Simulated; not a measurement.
# WBrF4: from a guess to a relaxed structure

Where does this trial cell of WBrF4 go when cell and atoms are let free?

Program: an electronic-structure code. Level of theory: DFT PBE, scalar-relativistic, plane waves, PAW. These are calculated values, not measurements.

1 further run of the same task is left out (set aside as unsound or not needed).

## (1) The system as given

It takes space group F-43m (No. 216, cubic). Conventional cell: a = 7.628 Å, b = 7.628 Å, c = 7.628 Å, α = 90.00°, β = 90.00°, γ = 90.00°. Around W (site symmetry -43m) lie 12 F at 3.16 Å. Around Br (site symmetry -43m) lie 4 F at 1.68 Å. F (site symmetry 3m) is surrounded by 1 Br at 1.68 Å.

Coordinates:

```cif
data_structure
_symmetry_space_group_name_H-M 'F-43m'
_symmetry_Int_Tables_number 216
_cell_length_a 7.6281
_cell_length_b 7.6281
_cell_length_c 7.6281
_cell_angle_alpha 90.000
_cell_angle_beta 90.000
_cell_angle_gamma 90.000
_cell_volume 443.86
loop_
_atom_site_label
_atom_site_type_symbol
_atom_site_symmetry_multiplicity
_atom_site_Wyckoff_symbol
_atom_site_fract_x
_atom_site_fract_y
_atom_site_fract_z
_atom_site_occupancy
W1 W 4 b 0.50000 0.00000 0.00000 1
Br1 Br 4 a 0.00000 0.00000 0.00000 1
F1 F 16 e 0.12700 0.12700 0.87300 1
```

The cell is invented: species swapped into a database cell of TlClO4 (F-43m, No. 216), with W on the Tl sites, Br on the Cl sites and F on the O sites. Its size is a rough estimate.

## (2) Probe: one point on a coarse mesh

File input.yaml:

```yaml
crystal:
  lattice:
    - [0.0, 3.81404768, 3.81404768]
    - [3.81404768, 0.0, 3.81404768]
    - [3.81404768, 3.81404768, 0.0]
  atoms:
    - { symbol: W, position: [0.5, 0.5, 0.5] }
    - { symbol: Br, position: [0.0, 0.0, 0.0] }
    - { symbol: F, position: [0.61899999, 0.127, 0.127] }
    - { symbol: F, position: [0.127, 0.127, 0.127] }
    - { symbol: F, position: [0.127, 0.61899999, 0.127] }
    - { symbol: F, position: [0.127, 0.127, 0.61899999] }
basis:
  ecutwfc: 420
kpoints:
  mp_grid: { grid: [4, 4, 4] }
hamiltonian:
  xc: pbe
scf:
  occupations: { method: gaussian, width: 0.1 }
  lower_state_search: "off"
output:
  forces: true
  stress: true
  eigenvalues: true
```

The run is started by

```console
$ dft run input.yaml --threads 1 --pin off --max-ram 2560MiB --backend cpu --events-out ev --progress --plain --runs-dir out
```

Output (excerpt; [...] marks lines left out):

```text
Warning: RAYON_NUM_THREADS=1 ignored (pool sized by the plan → 1); use --threads N
[...]
Pseudopotentials: kind: paw
Pseudopotential: W, paw, valence charge 14, recommended cutoff 420 eV (normal), W.paw
Pseudopotential: Br, paw, valence charge 7, recommended cutoff 420 eV (normal), Br.paw
Pseudopotential: F, paw, valence charge 7, recommended cutoff 420 eV (normal), F.paw
Functional definition: PBE
[...]
Crystal: 6 atoms, lattice volume = 110.966 Å³
Basis set: ecut = 420 eV, 2109 PW (Γ), exchange–correlation on 80×80×80 points (8 copies of the dense FFT grid, shifted against one another)
Bands: 31, of which v1, the nominal top of the filled ones, is band 25 counted from 1 (24 counted from 0)
Symmetry: 24 space group operations
[...]
SCF converged after 8 iterations
Free energy (F): -16377.842414 eV
[...]
E sigma→0 (E₀):  -16377.797248 eV
Entropy (-TS):   -0.090332 eV (-15.055 meV/atom)
Fermi energy:    6.061011 eV
[...]
--- Forces (eV/Å), atoms counted from 1 ---
  atom   1  W      0.00000000    -0.00000000    -0.00000000
  atom   2  Br    -0.00000000     0.00000000    -0.00000000
  atom   3  F      4.34247832    -4.34247832    -4.34247832
  atom   4  F      4.34247832     4.34247832     4.34247832
  atom   5  F     -4.34247832     4.34247832    -4.34247832
  atom   6  F     -4.34247832    -4.34247832     4.34247832
[...]
--- Stress (GPa, compression-positive) ---
       29.009938       0.000000      -0.000000
        0.000000      29.009938      -0.000000
       -0.000000      -0.000000      29.009938
  P = ⅓ Tr σ = 29.0099 GPa (290.099 kbar)
--- Band table (eV; the first three rows and the last of 8) ---
[...]
```

It took 5.5 s on 1 thread of AMD EPYC (Zen 3), shared host; peak memory 0.36 GiB.

From the probe: pressure 29.0 GPa, largest force 7.52 eV/Å, gap on this mesh none (metal). A guess like this is first relaxed loosely on the coarse mesh.

[end of part 1 of 4]
